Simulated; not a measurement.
# WS: one candidate structure, part 3 of 3

Aim: relax WS from this start, FeB type (Pnma, No. 62), and see where it ends.

DFT PBE, scalar-relativistic, plane waves, PAW. Earlier steps stand in the parts before.

**4. The relaxation**

Input file input.yaml:

```yaml
crystal:
  lattice:
    - [4.0362885538, 0.0, 0.0]
    - [0.0, 4.4728009167, 0.0]
    - [0.0, 0.0, 3.1955623429]
  atoms:
    - { symbol: W, position: [0.0, 0.0, 0.4078321052] }
    - { symbol: W, position: [0.5, 0.5, 0.5921678948] }
    - { symbol: S, position: [0.0, 0.5, 0.1282820763] }
    - { symbol: S, position: [0.5, 0.0, 0.8717179237] }
basis:
  ecutwfc: 420
kpoints:
  mp_grid: { grid: [12, 10, 14] }
hamiltonian:
  xc: pbe
scf:
  occupations: { method: gaussian, width: 0.1 }
output:
  forces: true
  stress: true
  eigenvalues: true
  write_density: true
  write_potential: true
  elf: true
  volumetric_format: npy
relax:
  adjacent_minimum: "off"
  f_tol: 0.01
  max_steps: 80
  cell: { stress_tol: 0.05 }
```

Started as:

```console
dft run input.yaml --threads 1 --pin off --max-ram 2560MiB --backend cpu --events-out ev --progress --plain --runs-dir out
```

Log:

```text
Warning: RAYON_NUM_THREADS=1 ignored (pool sized by the plan → 1); use --threads N
Engine: dft, aarch64-unknown-linux-gnu
Pseudopotentials: kind: paw
Pseudopotential: W, paw, valence charge 14, recommended cutoff 420 eV (normal), W.paw
Pseudopotential: S, paw, valence charge 6, recommended cutoff 420 eV (normal), S.paw
Functional definition: PBE
  parameter kappa = 0.804
  parameter beta = 0.06672455060314922
  exchange = pbe_x(kappa = kappa, mu = beta*pi^2/3)
  correlation = pbe_c(beta = beta)
Crystal: 4 atoms, lattice volume = 57.691 Å³
Basis set: ecut = 420 eV, 1141 PW (Γ), exchange–correlation on 54×60×48 points (8 copies of the dense FFT grid, shifted against one another)
Bands: 24, of which v1, the nominal top of the filled ones, is band 20 counted from 1 (19 counted from 0)
Symmetry: 8 space group operations
Space group: Pmmn (ITA 59), of the structure as read, at distance tolerance 3.9e-5 Å
k-points: 336 of 1680
Non-local potential: W, projectors of the file, l = 0: 3, l = 1: 2, l = 2: 2, l = 3: 1
Non-local potential: S, projectors of the file, l = 0: 2, l = 1: 2, l = 2: 2
PAW form: soft (Blöchl's): semilocal exchange-correlation on the pseudo side does not see the compensation charge
PAW one-centre angular grid: W, 590 points (default); XC on 64 Gauss nodes
PAW one-centre angular grid: S, 110 points (default); XC on 64 Gauss nodes
Initial density: superposition of atomic densities (neutral atoms: chi_scale 0, normalization atom), corrected by the library's trained network
Initial wavefunctions: pseudopotential atomic-orbital guess
Functional: x = pbe(κ = 0.804, μ = 0.2195149727645171), c = pbe(β = 0.06672455060314922)
SCF iter   1: F=—  HF=-22572.804187 eV  |F-HF|=—  |Δ(HF+E_count)|=         —  Δρ=7.13e-3  dr2=1.24e-2  ethr=1.77e-3  ⟨swp⟩=5.0  Hψ=37086  notcnv=0
preconditioner: auto → Kerker (q_TF=auto, 2.567 Å⁻¹)  [metal: Δε(μ)=0.020 eV  Ē_g=7.715 eV  σ=0.100 eV  W_gap=0.11  n_scr=18 (ndim 8)  ℏωp=24.0 eV  f_vac=0.000  D(μ)=2.48/eV (n_scr^D=18)]
SCF iter   2: F=—  HF=-22572.803124 eV  |F-HF|=—  |Δ(HF+E_count)|=   1.06e-3  Δρ=4.01e-3  dr2=4.04e-3  ethr=3.10e-5  ⟨swp⟩=1.2  Hψ=10837  notcnv=0
SCF iter   3: F=—  HF=-22572.804280 eV  |F-HF|=—  |Δ(HF+E_count)|=   1.16e-3  Δρ=4.31e-4  dr2=6.72e-5  ethr=1.01e-5  ⟨swp⟩=2.6  Hψ=12907  notcnv=0
SCF iter   4: F=—  HF=-22572.804328 eV  |F-HF|=—  |Δ(HF+E_count)|=   4.79e-5  Δρ=7.57e-5  dr2=3.23e-6  ethr=1.68e-7  ⟨swp⟩=2.6  Hψ=13021  notcnv=0
SCF iter   5: F=—  HF=-22572.804328 eV  |F-HF|=—  |Δ(HF+E_count)|=   4.82e-8  Δρ=2.33e-5  dr2=2.55e-7  ethr=8.09e-9  ⟨swp⟩=2.5  Hψ=12381  notcnv=0
SCF iter   6: F=-22572.804328 eV  HF=-22572.804328 eV  |F-HF|=6.66e-10  |Δ(HF+E_count)|=   8.01e-9  Δρ=3.25e-6  dr2=3.98e-9  ethr=2.50e-10  ⟨swp⟩=9.5  Hψ=56099  notcnv=0
SCF 1 converged in 6 iterations: F = -22572.804328 eV  dr2 = 3.98e-9
relax step   1: F+E_penalty+E_count = -22572.80432758 eV  Δ(F+E_penalty+E_count) = +0.000e0 eV  max|allowed force component| = 1.442e-1 eV/Å  Δτ_max = 0.0000 Å  P = +0.245 GPa  Ω = 57.691 Å³  (6 SCF iters, dr2 threshold 1.00e-7 eV, accepted)
Crystal: 4 atoms, lattice volume = 57.613 Å³
Basis set: ecut = 420 eV, 1149 PW (Γ), exchange–correlation on 54×60×48 points (8 copies of the dense FFT grid, shifted against one another)
Initial density: handed on by an earlier stage of this run
Initial wavefunctions: those handed on with the density
iter 1 solved again at ethr=1.48e-6 eV; its pass at ethr=3.10e-3 eV (dr2=5.91e-4 eV) is discarded
SCF iter   1: F=—  HF=-22572.806871 eV  |F-HF|=—  |Δ(HF+E_count)|=         —  Δρ=1.54e-3  dr2=5.34e-4  ethr=1.48e-6  ⟨swp⟩=2.8  Hψ=45918  notcnv=0
preconditioner: auto → Kerker (q_TF=auto, 2.567 Å⁻¹)  [metal: Δε(μ)=0.002 eV  Ē_g=7.720 eV  σ=0.100 eV  W_gap=0.01  n_scr=18 (ndim 8)  ℏωp=24.0 eV  f_vac=0.000  D(μ)=2.60/eV (n_scr^D=20)]
SCF iter   2: F=—  HF=-22572.806828 eV  |F-HF|=—  |Δ(HF+E_count)|=   4.26e-5  Δρ=8.66e-4  dr2=1.64e-4  ethr=1.33e-6  ⟨swp⟩=1.0  Hψ=8065  notcnv=0
SCF iter   3: F=—  HF=-22572.806850 eV  |F-HF|=—  |Δ(HF+E_count)|=   2.15e-5  Δρ=6.58e-5  dr2=1.87e-6  ethr=4.11e-7  ⟨swp⟩=2.7  Hψ=12551  notcnv=0
iter 4 did not close the SCF: its close was put off for the readings that it lacked (scf_convergence_deferred on its scf_iter line)
SCF iter   4: F=-22572.806850 eV  HF=-22572.806850 eV  |F-HF|=5.53e-9  |Δ(HF+E_count)|=   4.49e-8  Δρ=1.83e-5  dr2=9.73e-8  ethr=4.67e-9  ⟨swp⟩=2.5  Hψ=13044  notcnv=0
iter 5 did not close the SCF: its close was put off for the readings that it lacked (scf_convergence_deferred on its scf_iter line)
SCF iter   5: F=-22572.806850 eV  HF=-22572.806850 eV  |F-HF|=4.69e-10  |Δ(HF+E_count)|=   6.25e-9  Δρ=2.41e-6  dr2=2.58e-9  ethr=2.43e-10  ⟨swp⟩=2.4  Hψ=13438  notcnv=0
SCF iter   6: F=-22572.806850 eV  HF=-22572.806850 eV  |F-HF|=1.09e-11  |Δ(HF+E_count)|=  4.00e-11  Δρ=4.54e-7  dr2=1.12e-10  ethr=6.45e-12  ⟨swp⟩=5.0  Hψ=45259  notcnv=0
SCF 2 converged in 6 iterations: F = -22572.806850 eV  dr2 = 1.12e-10
relax step   2: F+E_penalty+E_count = -22572.80684962 eV  Δ(F+E_penalty+E_count) = -2.522e-3 eV  max|allowed force component| = 5.024e-2 eV/Å  Δτ_max = 0.0156 Å  P = +0.161 GPa  Ω = 57.613 Å³  energy of the carried Pulay correction = +2.273e-5 eV  (6 SCF iters, dr2 threshold 4.00e-7 eV, accepted)
Crystal: 4 atoms, lattice volume = 57.805 Å³
Basis set: ecut = 420 eV, 1157 PW (Γ), exchange–correlation on 54×60×48 points (8 copies of the dense FFT grid, shifted against one another)
iter 1 solved again at ethr=7.35e-7 eV; its pass at ethr=3.10e-3 eV (dr2=2.94e-4 eV) is discarded
SCF iter   1: F=—  HF=-22572.807733 eV  |F-HF|=—  |Δ(HF+E_count)|=         —  Δρ=9.12e-4  dr2=3.06e-4  ethr=7.35e-7  ⟨swp⟩=2.1  Hψ=44407  notcnv=0
preconditioner: auto → Kerker (q_TF=auto, 2.566 Å⁻¹)  [metal: Δε(μ)=0.007 eV  Ē_g=7.703 eV  σ=0.100 eV  W_gap=0.04  n_scr=18 (ndim 8)  ℏωp=23.9 eV  f_vac=0.000  D(μ)=2.60/eV (n_scr^D=20)]
SCF iter   2: F=—  HF=-22572.807718 eV  |F-HF|=—  |Δ(HF+E_count)|=   1.51e-5  Δρ=5.30e-4  dr2=1.07e-4  ethr=7.35e-7  ⟨swp⟩=1.0  Hψ=8064  notcnv=0
SCF iter   3: F=—  HF=-22572.807695 eV  |F-HF|=—  |Δ(HF+E_count)|=   2.34e-5  Δρ=4.78e-5  dr2=1.24e-6  ethr=2.67e-7  ⟨swp⟩=2.7  Hψ=12450  notcnv=0
iter 4 did not close the SCF: its close was put off for the readings that it lacked (scf_convergence_deferred on its scf_iter line)
SCF iter   4: F=-22572.807695 eV  HF=-22572.807695 eV  |F-HF|=1.25e-9  |Δ(HF+E_count)|=   2.14e-7  Δρ=1.33e-5  dr2=4.95e-8  ethr=3.10e-9  ⟨swp⟩=2.1  Hψ=12348  notcnv=0
iter 5 did not close the SCF: its close was put off for the readings that it lacked (scf_convergence_deferred on its scf_iter line)
SCF iter   5: F=-22572.807695 eV  HF=-22572.807695 eV  |F-HF|=2.76e-10  |Δ(HF+E_count)|=   6.77e-9  Δρ=2.02e-6  dr2=1.29e-9  ethr=1.24e-10  ⟨swp⟩=2.6  Hψ=14343  notcnv=0
SCF iter   6: F=-22572.807695 eV  HF=-22572.807695 eV  |F-HF|=2.18e-11  |Δ(HF+E_count)|=  3.60e-10  Δρ=3.59e-7  dr2=6.97e-11  ethr=3.23e-12  ⟨swp⟩=5.4  Hψ=42040  notcnv=0
SCF 3 converged in 6 iterations: F = -22572.807695 eV  dr2 = 6.97e-11
relax step   3: F+E_penalty+E_count = -22572.80769469 eV  Δ(F+E_penalty+E_count) = -8.451e-4 eV  max|allowed force component| = 5.852e-2 eV/Å  Δτ_max = 0.0074 Å  P = -0.366 GPa  Ω = 57.805 Å³  energy of the carried Pulay correction = -3.294e-5 eV  (6 SCF iters, dr2 threshold 3.91e-7 eV, accepted)
[... 12 lines left out ...]
relax step   4: F+E_penalty+E_count = -22572.80863971 eV  Δ(F+E_penalty+E_count) = -9.450e-4 eV  max|allowed force component| = 2.706e-2 eV/Å  Δτ_max = 0.0151 Å  P = +0.018 GPa  Ω = 57.830 Å³  energy of the carried Pulay correction = -4.028e-5 eV  (6 SCF iters, dr2 threshold 4.00e-7 eV, accepted)
[... 12 lines left out ...]
relax step   5: F+E_penalty+E_count = -22572.80875482 eV  Δ(F+E_penalty+E_count) = -1.151e-4 eV  max|allowed force component| = 6.803e-3 eV/Å  Δτ_max = 0.0054 Å  P = -0.022 GPa  Ω = 57.896 Å³  energy of the carried Pulay correction = -5.921e-5 eV  (6 SCF iters, dr2 threshold 1.34e-7 eV, accepted)
[... 12 lines left out ...]
relax step   6: F+E_penalty+E_count = -22572.80878726 eV  Δ(F+E_penalty+E_count) = -3.245e-5 eV  max|allowed force component| = 1.499e-3 eV/Å  Δτ_max = 0.0012 Å  P = -0.006 GPa  Ω = 57.907 Å³  energy of the carried Pulay correction = -6.229e-5 eV  (6 SCF iters, accepted)
[... 13 lines left out ...]
relax step   7: F+E_penalty+E_count = -22572.80879344 eV  Δ(F+E_penalty+E_count) = -6.176e-6 eV  max|allowed force component| = 9.118e-5 eV/Å  Δτ_max = 0.0005 Å  P = -0.002 GPa  Ω = 57.902 Å³  energy of the carried Pulay correction = -6.086e-5 eV  (6 SCF iters, accepted)
Basis set: ecut = 420 eV, 1157 PW (Γ), exchange–correlation on 60×60×48 points (8 copies of the dense FFT grid, shifted against one another)
Initial wavefunctions: pseudopotential atomic-orbital guess (no wavefunctions were taken with the density)
iter 1 solved again at ethr=2.47e-8 eV; its pass at ethr=3.10e-3 eV (dr2=9.88e-6 eV) is discarded
SCF iter   1: F=—  HF=-22572.808802 eV  |F-HF|=—  |Δ(HF+E_count)|=         —  Δρ=3.47e-5  dr2=2.03e-8  ethr=2.47e-8  ⟨swp⟩=3.7  Hψ=61586  notcnv=0
SCF iter   2: F=—  HF=-22572.808858 eV  |F-HF|=—  |Δ(HF+E_count)|=   5.61e-5  Δρ=1.77e-5  dr2=5.47e-9  ethr=5.07e-11  ⟨swp⟩=2.4  Hψ=14833  notcnv=0
SCF iter   3: F=—  HF=-22572.808858 eV  |F-HF|=—  |Δ(HF+E_count)|=   4.51e-7  Δρ=8.43e-7  dr2=7.26e-11  ethr=1.37e-11  ⟨swp⟩=2.0  Hψ=14779  notcnv=0
iter 4 did not close the SCF: its close was put off for the readings that it lacked (scf_convergence_deferred on its scf_iter line)
SCF iter   4: F=-22572.808858 eV  HF=-22572.808858 eV  |F-HF|=7.28e-12  |Δ(HF+E_count)|=  5.49e-10  Δρ=2.65e-7  dr2=1.37e-11  ethr=1.00e-12  ⟨swp⟩=1.0  Hψ=8064  notcnv=0
iter 5 did not close the SCF: its close was put off for the readings that it lacked (scf_convergence_deferred on its scf_iter line)
SCF iter   5: F=-22572.808858 eV  HF=-22572.808858 eV  |F-HF|=7.28e-12  |Δ(HF+E_count)|=  1.46e-11  Δρ=4.59e-8  dr2=4.69e-13  ethr=1.00e-12  ⟨swp⟩=1.0  Hψ=8064  notcnv=0
iter 6 did not close the SCF: its close was put off for the readings that it lacked (scf_convergence_deferred on its scf_iter line)
SCF iter   6: F=-22572.808858 eV  HF=-22572.808858 eV  |F-HF|=1.46e-11  |Δ(HF+E_count)|=    0.00e0  Δρ=5.42e-9  dr2=1.04e-14  ethr=1.00e-12  ⟨swp⟩=1.0  Hψ=8064  notcnv=0
iter 7 did not close the SCF: its close was put off for the readings that it lacked (scf_convergence_deferred on its scf_iter line)
SCF iter   7: F=-22572.808858 eV  HF=-22572.808858 eV  |F-HF|=3.64e-12  |Δ(HF+E_count)|=  7.28e-12  Δρ=7.52e-10  dr2=2.20e-16  ethr=1.00e-12  ⟨swp⟩=1.0  Hψ=8064  notcnv=0
SCF iter   8: F=-22572.808858 eV  HF=-22572.808858 eV  |F-HF|=7.28e-12  |Δ(HF+E_count)|=  3.64e-12  Δρ=2.13e-10  dr2=2.16e-17  ethr=1.00e-12  ⟨swp⟩=2.6  Hψ=21916  notcnv=0
SCF 8 converged in 8 iterations: F = -22572.808858 eV  dr2 = 2.16e-17
relax step   8: F+E_penalty+E_count = -22572.80885815 eV  Δ(F+E_penalty+E_count) = -6.471e-5 eV  max|allowed force component| = 8.620e-5 eV/Å  Δτ_max = 0.0000 Å  P = -0.001 GPa  Ω = 57.902 Å³  stress off target by 4.21e-3 GPa  SCF on the basis re-selected at this cell (its energy is not comparable with the rows above)  (8 SCF iters)
basis re-selected at this cell: Δ(F+E_penalty+E_count) = -6.471e-5 eV, ΔP = +0.000 GPa vs the last step (what re-selecting the basis moved, of the pressure what is left beyond the Pulay correction that the steps carried, after the strain that the cell walked since its last selection, with what the two solves' SCF thresholds leave and, on support functions, any second-order correction that the steps lacked; it is no measure of the basis error at this ecutwfc). The dense FFT grid was sized anew with the basis: this SCF ran on 30×30×24 points, the steps before it on 27×30×24, so part of this shift can come from that change (see relax.cell in the input reference). This SCF's stress stands 4.21e-3 GPa from its target on what of the cell is left free (relax.cell.stress_tol is 5.00e-2 GPa) and its largest allowed force component is 8.62e-5 eV/Å (relax.f_tol is 1.00e-2 eV/Å): within both
SCF converged after 8 iterations
Free energy (F): -22572.808858 eV
Harris-Foulkes:  -22572.808858 eV  (|F-HF|=7.28e-12)
Internal energy: -22572.796124 eV  (E = F + TS)
E sigma→0 (E₀):  -22572.802491 eV
Entropy (-TS):   -0.012734 eV (-3.183 meV/atom)
Fermi energy:    18.607083 eV
--- Per-component energies (eV) ---
  E_band       = -163.129474
  E_kinetic    = 1126.663933
  E_local      = -1589.543753  (includes V_loc(G=0)·N_el)
  E_nonlocal   = 59.772143
  E_hartree    = 579.471319
  E_xc         = -730.941547
  E_vxc        = -656.809101  (∫ρ·V_xc dr)
  E_paw        = -18327.108739  (= ΣΔE_a)
  E_vpaw       = -262.155213  (= ΣTr[D̂ρ^β])
  E_aug_tail   = -0.000122  (compensation charges beyond the density's cutoff)
  E_ewald      = -3691.109360
  E_smearing   = -0.012734  (= −TS)
  E_closure    = 0.000000  (closes the sum)
  Σ components = -22572.808858   (vs F -22572.808858, Δ=0.00e0)
--- Forces (eV/Å), atoms counted from 1 ---
  atom   1  W      0.00000000    -0.00000000    -0.00007362
  atom   2  W      0.00000000     0.00000000     0.00007362
  atom   3  S      0.00000000     0.00000000    -0.00008620
  atom   4  S      0.00000000    -0.00000000     0.00008620
  max |Σ_I F_I| component: 1.36e-20 eV/Å
--- Stress (GPa, compression-positive) ---
        0.003621       0.000000       0.000000
        0.000000      -0.002977       0.000000
        0.000000       0.000000      -0.004214
  P = ⅓ Tr σ = -0.0012 GPa (-0.012 kbar)
--- Band table (eV; the first three rows and the last of 336) ---
  k-point 0: bands = ["-55.6633", "-55.6345", "-20.1429", "-20.1365", "-19.8917", "-19.8397", "-19.8137", "-19.8038", "1.5219", "3.6610", "11.6793", "12.4214", "13.3926", "14.5124", "14.5438", "14.6667", "14.8132", "15.6558", "17.8254", "18.4579", "18.5609", "19.3624", "19.4289", "19.5789"]
  k-point 1: bands = ["-55.6629", "-55.6341", "-20.1412", "-20.1349", "-19.8908", "-19.8519", "-19.8133", "-19.8132", "1.5874", "3.7030", "11.6192", "12.2923", "13.1445", "14.5533", "14.6937", "14.6988", "14.7411", "15.2617", "17.6814", "18.4386", "18.9845", "19.2012", "19.2761", "20.0655"]
  k-point 2: bands = ["-55.6618", "-55.6331", "-20.1365", "-20.1303", "-19.8883", "-19.8858", "-19.8401", "-19.8116", "1.7793", "3.8232", "11.4587", "11.9688", "12.5286", "14.2767", "14.3819", "14.6719", "14.7794", "15.3382", "17.6599", "18.7978", "18.8540", "19.3984", "19.7273", "20.4186"]
  k-point 335: bands = ["-55.6407", "-55.6407", "-20.1596", "-20.1596", "-20.0314", "-20.0314", "-19.8106", "-19.8106", "3.8443", "3.8443", "11.7052", "11.7052", "11.7963", "11.7963", "12.6453", "12.6453", "17.4478", "17.4478", "17.7682", "17.7682", "18.8810", "18.8810", "19.5589", "19.5589"]
--- Relaxed structure (7 steps of the walk, 7 accepted, 1 SCFs on fresh bases) ---
  F+E_penalty+E_count = -22572.80885815 eV   max|allowed force component| = 8.620e-5 eV/Å   (the final SCF, on the basis selected at the relaxed cell)
  cell:  # Å, volume = 57.9017 Å³
    - [4.049501886499358, 0.0, 0.0]
    - [0.0, 4.4801683983528875, 0.0]
    - [0.0, 0.0, 3.1915060793232524]
  atoms:
    - { symbol: W, position: [0.0, 0.0, 0.41556098143537284] }
    - { symbol: W, position: [0.5, 0.49999999999999994, 0.5844390185646272] }
    - { symbol: S, position: [0.0, 0.49999999999999994, 0.13582411191604873] }
    - { symbol: S, position: [0.5, 0.0, 0.8641758880839513] }
```

Run time: 4.3 min. Hardware: 1 thread of Arm Neoverse V1, shared host; peak memory 0.62 GiB.

Relaxation path:

| step | E - E(step 1) (eV/cell) | largest force component (eV/Å) | pressure (GPa) | volume (Å³) |
| --- | --- | --- | --- | --- |
| 1 | 0.0000 | 0.1442 | 0.24 | 57.69 |
| 2 | -0.0025 | 0.0502 | 0.16 | 57.61 |
| 3 | -0.0034 | 0.0585 | -0.37 | 57.81 |
| 4 | -0.0043 | 0.0271 | 0.02 | 57.83 |
| 5 | -0.0044 | 0.0068 | -0.02 | 57.90 |
| 6 | -0.0045 | 0.0015 | -0.01 | 57.91 |
| 7 | -0.0045 | 0.0001 | 0.00 | 57.90 |
| 8 | -0.0045 | 0.0001 | 0.00 | 57.90 |

Step 1 is the start. Step 8 repeats the geometry before it on a plane-wave basis chosen anew for that cell, so its energy need not be comparable with the rows above.

|  | before | after | change |
| --- | --- | --- | --- |
| a (Å) | 4.036 | 4.050 | +0.3 % |
| b (Å) | 4.473 | 4.480 | +0.2 % |
| c (Å) | 3.196 | 3.192 | -0.1 % |
| volume (Å³/atom) | 14.42 | 14.48 | +0.4 % |
| shortest distance (Å) | 2.408 | 2.411 | +0.1 % |
| space group (0.01 Å) | Pmmn | Pmmn | same |

The run keeps the 8 symmetry operations of the start, so it could not have lowered the symmetry.

Density in a lattice plane of the grid's cell (edges 4.05 and 3.19 Å, at 0.000 of the third edge), which holds W and S.

Ten even steps from '0' (0.09 e/Å³) to '9' (5.30 e/Å³):
```
000000011111011111000000
000000011110001111000000
000000011110001111000000
000000011111111111000000
221100011111111111000112
553210001111111110001235
987421000000000000012478
999742100000000000124799
689852100000000000125898
789852100000000000125898
999641000000000000014699
876421000000000000012467
442110000000000000001124
111000000111111100000011
000000001111111110000000
000000011121112111000000
```
Columns run along the first of these edges and rows up along the second, over one cell in 24 and 16 even steps from the bottom left corner. Atoms in the plane (fractional): W at (0.00, 0.42), S at (0.50, 0.86).

ELF in the same plane.

Ten even steps from ' ' (0.00) to '@' (0.87):
```
==========**%%@@@@%%++::..::++%%@@@@%%**========
==========**%%@@%%**::      ::**%%@@%%**========
----::--==++##%%%%##--      --##%%%%##++==--::--
--::::::::==**%%@@%%**--::--**%%@@%%**==::::::::
++==--::::--++##@@@@%%##**##%%@@@@##++--::::--==
####**==::::--**##%%%%%%%%%%%%%%##**--::::==**##
######**==--::==++**##########**++==::--==**####
--==**##**==::::--==============--::::==**##**==
  ..++####++--::::::::::::::::::::::--++####++..
  ::++####++--::..................::--++####++::
==++####**==::::::::::......::::::::::==**####++
%%%%##**==::::::--==============--::::::==**##%%
##**++==::::::==**##%%%%%%%%%%##**==::::::==++**
==--::::::::==**%%@@@@@@@@@@@@@@%%**==::::::::--
::::::::::==**%%@@@@@@@@@@@@@@@@@@%%**==::::::::
--------==++##@@@@@@%%##**##%%@@@@@@##++==------
```
Columns run along the first of these edges and rows up along the second, over one cell in 24 and 16 even steps from the bottom left corner. Atoms in the plane (fractional): W at (0.00, 0.42), S at (0.50, 0.86).

Both are smooth fields of the valence electrons: close to the nuclei they are not physical.

Maxima of ELF outside the ion cores: 0.88 in the shell around S, 0.8 Å from S; 0.85 on the S–W line, 0.8 Å from S.

**5. Results**

This closing draws on all 3 parts. Changes of volume or cell count from the first structure of part 1.

Formation energies count from the elements, computed with the same settings in runs not shown here.

| quantity | value |
| --- | --- |
| cell | a = 4.050 Å, b = 4.480 Å, c = 3.192 Å, α = 90.00°, β = 90.00°, γ = 90.00° |
| space group | Pmmn (No. 59) |
| volume | 14.48 Å³/atom |
| gap on the mesh | none (metal) |
| formation energy from the elements | +0.242 eV/atom |

The structure ended in another space group than at the start: Pnma to Pmmn. The formation energy of +0.24 eV/atom is positive, so the elements lie lower than this structure; another structure of the compound can lie lower. Spin-orbit coupling is left out for W.
